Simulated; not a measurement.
This session for harmonic frequencies at the relaxed geometry of CH4BClSi, SMILES Cl[SiH]1BC1 with the program, Python API holds a mistake.

Notebook, run cell by cell (the value of a cell's last expression is shown):

**Cell 1**
```python
from dataclasses import dataclass
import itertools

import dft as az
from ase.data import atomic_numbers, covalent_radii
import numpy as np
```

**Cell 2**
```python
@dataclass(frozen=True)
class RunConfig:
    basis: str = "def2-SVP"
    functional: str = "cam_b3lyp"
    occupations: str = "fermi_dirac"
    sigma: float = 0.1
```

**Cell 3**
```python
opts = RunConfig()
```

**Cell 4**
```python
geometry_ang = [
    ("Cl", (1.6361, 1.7286, -1.0984)),
    ("Si", (-0.1608, 0.6527, -0.8116)),
    ("B", (-0.1852, 0.0201, 1.1162)),
    ("C", (0.1338, -0.946, -0.0937)),
    ("H", (-1.4776, 1.2477, -1.0601)),
    ("H", (-0.2225, 0.2406, 2.2894)),
    ("H", (1.1168, -1.3611, -0.1482)),
    ("H", (-0.7485, -1.6398, -0.2494)),
]
mol = az.Crystal.molecule()
for symbol, xyz in geometry_ang:
    mol = mol.atom(symbol, xyz)

job = (
    mol.calculation()
    .basis(gaussian=opts.basis)
    .functional(opts.functional)
    .occupations(opts.occupations, width=opts.sigma)  # fractional filling near the Fermi level
)
symbols = [site.symbol for site in mol.cartesian_sites]
start = np.array([site.position_ang for site in mol.cartesian_sites], dtype=float)
def progress(event):
    if event["event"] == "relax_step":
        row = event["data"]
        print(f"step {row['step']:3d}  E = {row['lagrangian_ev']:.6f} eV  largest force component {row['allowed_force_max_ev_ang']:.4f} eV/A")
```

**Cell 5**
```python
data = job.relax(force_tolerance=0.003, max_steps=30).session().plan().execute(on_event=progress).report
end = np.array(data["positions_ang"])
```
Output:
```text
Traceback (most recent call last):
  File "<cell 5>", line 1, in <module>
    data = job.relax(force_tolerance=0.003, max_steps=30).session().plan().execute(on_event=progress).report
           ~~~~~~~~~~~~~~~~~~~~~~~~~~~~~~~~~~~~~~~~~~~~~~~~~~~~~~^^
  ...
dft.RefusalError: invalid value for `basis.gaussian`: such a run doesn't read scf.occupations; remove what it names
```

Why does it end like this?

The fault: in this program a Gaussian-basis run takes no smearing. The cap on steps that the faulty run carried goes too. The correction:

```diff
--- before
+++ after
@@
     functional: str = "cam_b3lyp"
-    occupations: str = "fermi_dirac"
-    sigma: float = 0.1
 
@@
     .functional(opts.functional)
-    .occupations(opts.occupations, width=opts.sigma)  # fractional filling near the Fermi level
 )
@@
 # %%
-data = job.relax(force_tolerance=0.003, max_steps=30).session().plan().execute(on_event=progress).report
+data = job.relax(force_tolerance=0.003).session().plan().execute(on_event=progress).report
 end = np.array(data["positions_ang"])
@@
     .functional(opts.functional)
-    .occupations(opts.occupations, width=opts.sigma)
     .phonons(temperatures=(100, 500, 100))
```

Notebook, run cell by cell (the value of a cell's last expression is shown):

(earlier cells as before)

**Cell 2**
```python
@dataclass(frozen=True)
class RunConfig:
    basis: str = "def2-SVP"
    functional: str = "cam_b3lyp"
```

**Cell 3**
```python
opts = RunConfig()
```

**Cell 4**
```python
geometry_ang = [
    ("Cl", (1.6361, 1.7286, -1.0984)),
    ("Si", (-0.1608, 0.6527, -0.8116)),
    ("B", (-0.1852, 0.0201, 1.1162)),
    ("C", (0.1338, -0.946, -0.0937)),
    ("H", (-1.4776, 1.2477, -1.0601)),
    ("H", (-0.2225, 0.2406, 2.2894)),
    ("H", (1.1168, -1.3611, -0.1482)),
    ("H", (-0.7485, -1.6398, -0.2494)),
]
mol = az.Crystal.molecule()
for symbol, xyz in geometry_ang:
    mol = mol.atom(symbol, xyz)

job = (
    mol.calculation()
    .basis(gaussian=opts.basis)
    .functional(opts.functional)
)
symbols = [site.symbol for site in mol.cartesian_sites]
start = np.array([site.position_ang for site in mol.cartesian_sites], dtype=float)
def progress(event):
    if event["event"] == "relax_step":
        row = event["data"]
        print(f"step {row['step']:3d}  E = {row['lagrangian_ev']:.6f} eV  largest force component {row['allowed_force_max_ev_ang']:.4f} eV/A")
```

**Cell 5**
```python
data = job.relax(force_tolerance=0.003).session().plan().execute(on_event=progress).report
end = np.array(data["positions_ang"])
```
Output:
```text
step   1  E = -22168.375989 eV  largest force component 2.5797 eV/A
step   2  E = -22169.007885 eV  largest force component 1.3643 eV/A
step   3  E = -22169.197381 eV  largest force component 1.4903 eV/A
step   4  E = -22169.231893 eV  largest force component 0.9130 eV/A
step   5  E = -22169.279587 eV  largest force component 0.7049 eV/A
step   6  E = -22169.332901 eV  largest force component 0.4481 eV/A
step   7  E = -22169.366427 eV  largest force component 0.6937 eV/A
step   8  E = -22169.403030 eV  largest force component 0.7420 eV/A
step   9  E = -22169.442214 eV  largest force component 0.9004 eV/A
step  10  E = -22169.465538 eV  largest force component 0.6196 eV/A
step  11  E = -22169.473355 eV  largest force component 0.3301 eV/A
step  12  E = -22169.489907 eV  largest force component 0.1392 eV/A
step  13  E = -22169.491173 eV  largest force component 0.0276 eV/A
step  14  E = -22169.491276 eV  largest force component 0.0109 eV/A
step  15  E = -22169.491291 eV  largest force component 0.0044 eV/A
step  16  E = -22169.491292 eV  largest force component 0.0010 eV/A
```

**Cell 6**
```python
# pairs closer than 1.2 times the sum of covalent radii, before or after
radius = [covalent_radii[atomic_numbers[s]] for s in symbols]
span = lambda where, i, j: np.linalg.norm(where[i] - where[j])
bonded = [(i, j) for i, j in itertools.combinations(range(len(symbols)), 2) if min(span(start, i, j), span(end, i, j)) < 1.2 * (radius[i] + radius[j])]
print("pair        before    after (A)")
for i, j in bonded:
    print(f"{symbols[i]}{i}-{symbols[j]}{j}".ljust(10), f"{span(start, i, j):8.4f} {span(end, i, j):8.4f}")
```
Output:
```text
pair        before    after (A)
Cl0-Si1      2.1139   2.0658
Si1-B2       2.0291   1.8869
Si1-C3       1.7771   2.0470
Si1-H4       1.4662   1.4767
B2-C3        1.5808   1.4861
B2-H5        1.1943   1.1962
C3-H6        1.0684   1.0970
C3-H7        1.1332   1.1002
```

**Cell 7**
```python
# frequencies need a stationary point, so they are taken at the relaxed geometry
minimum = az.Crystal.molecule()
for symbol, place in zip(symbols, end):
    minimum = minimum.atom(symbol, place.tolist())
vibrating = (
    minimum.calculation()
    .basis(gaussian=opts.basis)  # atom-centred Gaussian functions
    .functional(opts.functional)
    .phonons(temperatures=(100, 500, 100))
)
vib = vibrating.run().report["vibrations"]
sums = vib["harmonic_sums"]
modes = [m["omega_inv_cm"] for m in sums["modes_at_gamma"] if m["rigid_motion"] == "no"]
print("frequencies (1/cm):", " ".join(f"{w:.0f}" for w in modes))
print("imaginary modes:", sum(w < 0 for w in modes), " zero-point energy:", round(sums["zero_point_energy_ev"], 4), "eV")
print("T (K)   F_vib (eV)   S_vib (meV/K)   C_vib (meV/K)")
for row in zip(sums["temperatures_k"], sums["vibrational_free_energy_ev"], vib["entropy_ev_per_k"], vib["heat_capacity_ev_per_k"]):
    print(f"{row[0]:6.1f} {row[1]:11.4f} {1000 * row[2]:13.4f} {1000 * row[3]:15.4f}")

# all hydrogen replaced by deuterium
heavier = vibrating.phonons(masses={"H": 2.014102}).run().report["vibrations"]["harmonic_sums"]
print("deuterated (1/cm):", " ".join(f"{m['omega_inv_cm']:.0f}" for m in heavier["modes_at_gamma"] if m["rigid_motion"] == "no"))
print("zero-point energy falls by", round(sums["zero_point_energy_ev"] - heavier["zero_point_energy_ev"], 4), "eV")
```
Output:
```text
frequencies (1/cm): 162 205 297 508 569 625 657 741 795 875 887 997 1186 1437 2301 2708 3116 3185
imaginary modes: 0  zero-point energy: 1.3176 eV
T (K)   F_vib (eV)   S_vib (meV/K)   C_vib (meV/K)
 100.0      1.3161        0.0565          0.1287
 200.0      1.3032        0.2086          0.3408
 300.0      1.2734        0.3889          0.5578
 400.0      1.2252        0.5740          0.7289
 500.0      1.1589        0.7509          0.8556
deuterated (1/cm): 150 182 264 422 451 485 552 576 606 697 718 875 967 1224 1658 2019 2271 2362
zero-point energy falls by 0.296 eV
```

Notes:
- Total energies depend on the basis set; only differences at equal settings carry meaning.
- The frequencies are harmonic and unscaled, in a modest basis.
- Finished in 4.9 min on 1 thread of Arm Neoverse V1, with other jobs on the host, peak memory 0.27 GiB.
